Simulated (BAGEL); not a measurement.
# triplet CH6BClSi: levels of theory compared

Wanted: a comparison of 5 runs (UHF/STO-3G, ROHF/6-31G*, UHF/6-31G*, ROHF/cc-pVDZ, UHF/cc-pVDZ) of triplet CH6BClSi. 

The calculation is run with BAGEL 1.2.2.

## 1. Starting point

CH6BClSi has 10 atoms, charge 0, and is taken as a triplet. SMILES of the parent species: `CB([SiH3])Cl`. The shape is that of a PBE0-D4/def2-TZVP optimisation. That shape belongs to the parent species and isn't relaxed for this state.

Bond lengths: C1–B2 1.552 Å, B2–Si3 2.026 Å, B2–Cl4 1.759 Å, C1–H5 1.095 Å, C1–H6 1.099 Å, C1–H7 1.091 Å, Si3–H8 1.489 Å, Si3–H9 1.490 Å, Si3–H10 1.490 Å. Some angles: C1–B2–Si3 124.7°, C1–B2–Cl4 119.5°, Si3–B2–Cl4 115.8°, B2–C1–H5 111.1°, B2–C1–H6 107.6°, B2–C1–H7 114.7°, B2–Si3–H8 110.6°, B2–Si3–H9 112.4°, B2–Si3–H10 108.9°, H5–C1–H6 104.8°.

## 2. A single-point energy at UHF/STO-3G (density fitting with qzvpp-jkfit) (run 1)

hf.json reads:

```json
{ "bagel": [

{
  "title": "molecule",
  "basis": "sto-3g",
  "df_basis": "qzvpp-jkfit",
  "angstrom": true,
  "geometry": [
    { "atom": "C", "xyz": [      -0.588400,       1.315500,      -0.663400 ] },
    { "atom": "B", "xyz": [      -0.310400,      -0.206800,      -0.540800 ] },
    { "atom": "Si", "xyz": [       0.767900,      -1.065900,       0.944300 ] },
    { "atom": "Cl", "xyz": [      -0.967600,      -1.307100,      -1.745200 ] },
    { "atom": "H", "xyz": [       0.323400,       1.898300,      -0.494700 ] },
    { "atom": "H", "xyz": [      -1.258500,       1.599000,       0.160600 ] },
    { "atom": "H", "xyz": [      -1.052300,       1.620900,      -1.602400 ] },
    { "atom": "H", "xyz": [       0.003000,      -2.179400,       1.569400 ] },
    { "atom": "H", "xyz": [       1.146300,      -0.093200,       2.007300 ] },
    { "atom": "H", "xyz": [       2.019900,      -1.632500,       0.367700 ] }
  ]
},

{ "title": "uhf", "nopen": 2 },

{ "title": "print", "file": "orbitals.molden", "orbitals": true }

]}
```

Started as:

```sh
$ BAGEL_NUM_THREADS=1 BAGEL hf.json > hf.out
```

The program printed:

```text
* using 1 threads per process

  ===============================================================
  ===============================================================

  *** Geometry ***

  { "atom" : "C", "xyz" : [     -1.111915,      2.485935,     -1.253644 ] },
  { "atom" : "B", "xyz" : [     -0.586571,     -0.390795,     -1.021964 ] },
  { "atom" : "Si", "xyz" : [      1.451121,     -2.014259,      1.784468 ] },
  { "atom" : "Cl", "xyz" : [     -1.828499,     -2.470061,     -3.297950 ] },
  { "atom" : "H", "xyz" : [      0.611137,      3.587267,     -0.934848 ] },
  { "atom" : "H", "xyz" : [     -2.378220,      3.021672,      0.303490 ] },
  { "atom" : "H", "xyz" : [     -1.988559,      3.063057,     -3.028097 ] },
  { "atom" : "H", "xyz" : [      0.005669,     -4.118469,      2.965736 ] },
  { "atom" : "H", "xyz" : [      2.166193,     -0.176122,      3.793247 ] },
  { "atom" : "H", "xyz" : [      3.817058,     -3.084978,      0.694852 ] },

  Number of auxiliary basis functions:      514

  Since a DF basis is specified, we compute 2- and 3-index integrals:
    o Being stored without compression. Storage requirement is 0.005 GB

  Number of basis functions:       34
  Number of electrons      :       48

    * METHOD: MOLECULE                             0.20

  *** Open-shell HF ***

  === Nuclear Repulsion ===
   182.5203916414

      * DIIS with orbital gradients will be used.

  === UHF iteration (sto-3g) ===
      0       -805.25003861          0.01755029           0.05
      1       -805.30765396          0.00535811           0.05
      2       -805.31332906          0.00199172           0.05
      3       -805.31471723          0.00106822           0.05
      4       -805.31525266          0.00061930           0.05
      5       -805.31559753          0.00017995           0.05
      6       -805.31563243          0.00007510           0.05
      7       -805.31563999          0.00002944           0.05
      8       -805.31564105          0.00001023           0.05
      9       -805.31564120          0.00000284           0.05
     10       -805.31564121          0.00000159           0.05
     11       -805.31564121          0.00000078           0.05
     12       -805.31564121          0.00000026           0.05
     13       -805.31564121          0.00000007           0.05
     14       -805.31564121          0.00000004           0.05
     15       -805.31564121          0.00000001           0.05
     16       -805.31564121          0.00000001           0.05
    * SCF iteration converged.

    * S^2 (UHF) is 2.0083

    * Permanent dipole moment:
           (   -0.836399,     0.010211,    -1.319593) a.u.

    * METHOD: UHF                                  0.92

    * METHOD: PRINT                                0.00

  ===============================================================
```

It took 1.2 s on 1 thread of Arm Neoverse V1, shared host; peak memory 0.081 GiB.

## 3. A single-point energy at ROHF/6-31G(d) (density fitting with qzvpp-jkfit, spherical functions) (run 2)

hf.json reads:

```json
{ "bagel" : [

{
  "title" : "molecule",
  "basis" : "6-31gs.json",
  "df_basis" : "qzvpp-jkfit",
  "angstrom" : true,
  "geometry" : [
    { "atom" : "C", "xyz" : [   -0.588400,    1.315500,   -0.663400 ] },
    { "atom" : "B", "xyz" : [   -0.310400,   -0.206800,   -0.540800 ] },
    { "atom" : "Si", "xyz" : [    0.767900,   -1.065900,    0.944300 ] },
    { "atom" : "Cl", "xyz" : [   -0.967600,   -1.307100,   -1.745200 ] },
    { "atom" : "H", "xyz" : [    0.323400,    1.898300,   -0.494700 ] },
    { "atom" : "H", "xyz" : [   -1.258500,    1.599000,    0.160600 ] },
    { "atom" : "H", "xyz" : [   -1.052300,    1.620900,   -1.602400 ] },
    { "atom" : "H", "xyz" : [    0.003000,   -2.179400,    1.569400 ] },
    { "atom" : "H", "xyz" : [    1.146300,   -0.093200,    2.007300 ] },
    { "atom" : "H", "xyz" : [    2.019900,   -1.632500,    0.367700 ] }
  ]
},
{
  "title" : "rohf",
  "nopen" : 2
},
{
  "title" : "print",
  "file" : "orbitals.molden",
  "orbitals" : true
}

]}
```

The basis set 6-31G* is read from a file made from the Basis Set Exchange's data (not shown).

Started as:

```sh
$ BAGEL_NUM_THREADS=1 BAGEL hf.json > hf.out
```

The program printed:

```text
* using 1 threads per process

  ===============================================================
  ===============================================================

  *** Geometry ***

  { "atom" : "C", "xyz" : [     -1.111915,      2.485935,     -1.253644 ] },
  { "atom" : "B", "xyz" : [     -0.586571,     -0.390795,     -1.021964 ] },
  { "atom" : "Si", "xyz" : [      1.451121,     -2.014259,      1.784468 ] },
  { "atom" : "Cl", "xyz" : [     -1.828499,     -2.470061,     -3.297950 ] },
  { "atom" : "H", "xyz" : [      0.611137,      3.587267,     -0.934848 ] },
  { "atom" : "H", "xyz" : [     -2.378220,      3.021672,      0.303490 ] },
  { "atom" : "H", "xyz" : [     -1.988559,      3.063057,     -3.028097 ] },
  { "atom" : "H", "xyz" : [      0.005669,     -4.118469,      2.965736 ] },
  { "atom" : "H", "xyz" : [      2.166193,     -0.176122,      3.793247 ] },
  { "atom" : "H", "xyz" : [      3.817058,     -3.084978,      0.694852 ] },

  Number of auxiliary basis functions:      514

  Since a DF basis is specified, we compute 2- and 3-index integrals:
    o Being stored without compression. Storage requirement is 0.024 GB

  Number of basis functions:       76
  Number of electrons      :       48

    * METHOD: MOLECULE                             0.28

  *** Open-shell HF ***

  === Nuclear Repulsion ===
   182.5203916414

      * DIIS with orbital gradients will be used.

  === ROHF iteration (6-31gs.json) ===
      0       -814.21117199          0.02368207           0.13
      1       -814.29842607          0.00895509           0.12
      2       -814.31135620          0.00423019           0.12
      3       -814.31459304          0.00160064           0.12
      4       -814.31583292          0.00069580           0.12
      5       -814.31637050          0.00033655           0.12
      6       -814.31656226          0.00012865           0.12
      7       -814.31662454          0.00005730           0.12
      8       -814.31664234          0.00001842           0.12
      9       -814.31664744          0.00000687           0.12
     10       -814.31664860          0.00000302           0.12
     11       -814.31664871          0.00000117           0.12
     12       -814.31664865          0.00000065           0.12
     13       -814.31664867          0.00000037           0.12
     14       -814.31664866          0.00000017           0.12
     15       -814.31664868          0.00000010           0.12
     16       -814.31664868          0.00000005           0.12
     17       -814.31664868          0.00000002           0.12
     18       -814.31664869          0.00000001           0.12
    * SCF iteration converged.

    * S^2 (ROHF) is 2.0000

    * Permanent dipole moment:
           (   -0.545478,    -0.214946,    -0.919329) a.u.

    * METHOD: ROHF                                 2.51

    * METHOD: PRINT                                0.02

  ===============================================================
```

Run time: 2.9 s. Hardware: 1 thread of Arm Neoverse V1, shared host; peak memory 0.12 GiB.

Runs 3 to 4 aren't shown in full; the table further down has their settings and results.

## 4. A single-point energy at UHF/cc-pVDZ (density fitting with qzvpp-jkfit) (run 5)

input.json reads:

```json
{ "bagel": [

{
  "title": "molecule",
  "basis": "cc-pvdz.json",
  "df_basis": "qzvpp-jkfit",
  "angstrom": true,
  "geometry": [
    { "atom": "C", "xyz": [      -0.588400,       1.315500,      -0.663400 ] },
    { "atom": "B", "xyz": [      -0.310400,      -0.206800,      -0.540800 ] },
    { "atom": "Si", "xyz": [       0.767900,      -1.065900,       0.944300 ] },
    { "atom": "Cl", "xyz": [      -0.967600,      -1.307100,      -1.745200 ] },
    { "atom": "H", "xyz": [       0.323400,       1.898300,      -0.494700 ] },
    { "atom": "H", "xyz": [      -1.258500,       1.599000,       0.160600 ] },
    { "atom": "H", "xyz": [      -1.052300,       1.620900,      -1.602400 ] },
    { "atom": "H", "xyz": [       0.003000,      -2.179400,       1.569400 ] },
    { "atom": "H", "xyz": [       1.146300,      -0.093200,       2.007300 ] },
    { "atom": "H", "xyz": [       2.019900,      -1.632500,       0.367700 ] }
  ]
},

{ "title": "uhf", "nopen": 2 },

{ "title": "print", "file": "orbitals.molden", "orbitals": true }

]}
```

The basis set cc-pVDZ is read from a file made from the Basis Set Exchange's data (not shown).

Started as:

```sh
$ BAGEL_NUM_THREADS=1 BAGEL input.json > input.out
```

The program printed:

```text
* using 1 threads per process

  ===============================================================
  ===============================================================

  *** Geometry ***

  { "atom" : "C", "xyz" : [     -1.111915,      2.485935,     -1.253644 ] },
  { "atom" : "B", "xyz" : [     -0.586571,     -0.390795,     -1.021964 ] },
  { "atom" : "Si", "xyz" : [      1.451121,     -2.014259,      1.784468 ] },
  { "atom" : "Cl", "xyz" : [     -1.828499,     -2.470061,     -3.297950 ] },
  { "atom" : "H", "xyz" : [      0.611137,      3.587267,     -0.934848 ] },
  { "atom" : "H", "xyz" : [     -2.378220,      3.021672,      0.303490 ] },
  { "atom" : "H", "xyz" : [     -1.988559,      3.063057,     -3.028097 ] },
  { "atom" : "H", "xyz" : [      0.005669,     -4.118469,      2.965736 ] },
  { "atom" : "H", "xyz" : [      2.166193,     -0.176122,      3.793247 ] },
  { "atom" : "H", "xyz" : [      3.817058,     -3.084978,      0.694852 ] },

  Number of auxiliary basis functions:      514

  Since a DF basis is specified, we compute 2- and 3-index integrals:
    o Being stored without compression. Storage requirement is 0.036 GB

  Number of basis functions:       94
  Number of electrons      :       48

    * METHOD: MOLECULE                             0.29

  *** Open-shell HF ***

  === Nuclear Repulsion ===
   182.5203916414

      * DIIS with orbital gradients will be used.

  === UHF iteration (cc-pvdz.json) ===
      0       -814.23582633          0.02166814           0.16
      1       -814.34604742          0.00878793           0.16
      2       -814.36265669          0.00460049           0.16
      3       -814.36670533          0.00137534           0.16
      4       -814.36834026          0.00058461           0.16
      5       -814.36881592          0.00035101           0.16
      6       -814.36907598          0.00013271           0.16
      7       -814.36912161          0.00006532           0.16
      8       -814.36913559          0.00002571           0.16
      9       -814.36913785          0.00000816           0.16
     10       -814.36913811          0.00000390           0.16
     11       -814.36913818          0.00000178           0.16
     12       -814.36913819          0.00000108           0.16
     13       -814.36913820          0.00000052           0.16
     14       -814.36913820          0.00000022           0.16
     15       -814.36913820          0.00000015           0.16
     16       -814.36913820          0.00000011           0.16
     17       -814.36913820          0.00000006           0.16
     18       -814.36913820          0.00000003           0.16
     19       -814.36913820          0.00000002           0.16
     20       -814.36913820          0.00000001           0.16
    * SCF iteration converged.

    * S^2 (UHF) is 2.0127

    * Permanent dipole moment:
           (   -0.470761,    -0.199138,    -0.805737) a.u.

    * METHOD: UHF                                  3.53

    * METHOD: PRINT                                0.02

  ===============================================================
```

It took 4.2 s on 1 thread of Arm Neoverse V1, shared host; peak memory 0.14 GiB.

## 5. The series

```tsv
run	level	energy (Eh)	dipole moment (D)	⟨S²⟩	wall time
1	UHF/STO-3G (density fitting with qzvpp-jkfit)	-805.315641	3.97	2.008	1.2 s
2	ROHF/6-31G* (density fitting with qzvpp-jkfit, spherical functions)	-814.316649	2.77	2.000	2.9 s
3	UHF/6-31G* (density fitting with qzvpp-jkfit, spherical functions)	-814.320437	2.73	2.012	3.3 s
4	ROHF/cc-pVDZ (density fitting with qzvpp-jkfit)	-814.365131	2.46	2.000	3.9 s
5	UHF/cc-pVDZ (density fitting with qzvpp-jkfit)	-814.369138	2.43	2.013	4.2 s
```

## 6. Summary of results

```
            quantity          value
 run 5: total energy  -814.36914 Eh
run 5: dipole moment         2.43 D
         run 5: ⟨S²⟩          2.013
```

The dipole moment (its size) runs from 2.43 D (UHF/cc-pVDZ) to 3.97 D (UHF/STO-3G). In run 1 the basis is minimal, so the values are rough. All runs together took 16 s, the longest 4.2 s.
